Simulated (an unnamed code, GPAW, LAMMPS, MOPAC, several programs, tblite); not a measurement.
# What each method gives for CdS (honeycomb monolayer)

CdS (honeycomb monolayer), relaxed with r2SCAN in the unnamed code, was computed with several methods. In-plane lattice: a = 4.223 Å, b = 4.223 Å, γ = 120.0°; thickness between the outer nuclei 0.00 Å. Cd is surrounded by 3 S at 2.44 Å; S is surrounded by 3 Cd at 2.44 Å. No spin polarisation. The prototype was imposed, so other structures may be more stable.

```xyz
2
Lattice="4.2229 0.0000 0.0000 -2.1115 3.6571 0.0000 0.0000 0.0000 24.6000" Properties=species:S:1:pos:R:3 pbc="T T F"
Cd    0.0000    2.4381    8.1992
S     2.1115    1.2190    8.2008
```
The sheet repeats along a and b alone.

Gaps and times are for a single point on this cell. Times are rough, from shared hosts (Arm Neoverse V2), and each method has its own mesh and cell size. A dagger marks a closed or tiny gap in a crystal that DFT finds insulating: a failure of the method or a wrong SCF state. PM6 (MOPAC), PM7 (MOPAC), GFN1-xTB (tblite), GFN2-xTB (tblite) treat a cluster of cells at its zone centre, which samples few k points: where these miss a band edge, the gap comes out too large for that reason alone. Gaps from k meshes are read at a limited set of points (mesh, symmetry points, PBE's band edges), so each method's own least gap may be somewhat smaller. Force fields have no electrons; where one was fitted to this phase, its volume and modulus reflect the fit. xTB and the PM methods were fitted mostly to molecules, and can miss a solid's gap by electronvolts. Minimal bases can be far off for gaps. GLLB-SC's gap includes the derivative discontinuity. d marks a direct gap, i an indirect one (no mark: not told apart), a dash a value that wasn't computed or didn't pass its checks.

```tsv
method	kind	gap (eV)	atoms computed	processor time
CdTeZnSeHgS0.sw (LAMMPS)	force field	–	2	–
PM7 (MOPAC)	semi-empirical	6.27	18	–
GFN1-xTB (tblite)	tight binding	0.00†	18	–
GFN2-xTB (tblite)	tight binding	0.84	18	–
PM6 (MOPAC)	semi-empirical	3.15	18	–
light PBE (260 eV and a coarse mesh)	light plane-wave	1.70 d	2	3.4 s
PBE/single zeta (GPAW)	small basis	1.73 i	2	–
PBE	semilocal	1.68 d	2	17 s
GLLB-SC (GPAW)	model potential	3.11	2	–
r2SCAN	semilocal	2.15 d	2	43 s
```

Against r2SCAN (2.15 eV) and with closed or daggered gaps left aside, the nearest gap at the points sampled is that of PBE/single zeta (GPAW) (-0.42 eV) and the farthest that of PM7 (MOPAC) (+4.12 eV). r2SCAN is only a yardstick of convenience: semilocal gaps usually lie below measured ones, which GLLB-SC and hybrids aim to mend.

Relaxed on its own, the cell leaves this structure with CdTeZnSeHgS0.sw (LAMMPS), so no volume is listed.

Spin-orbit coupling is left out.
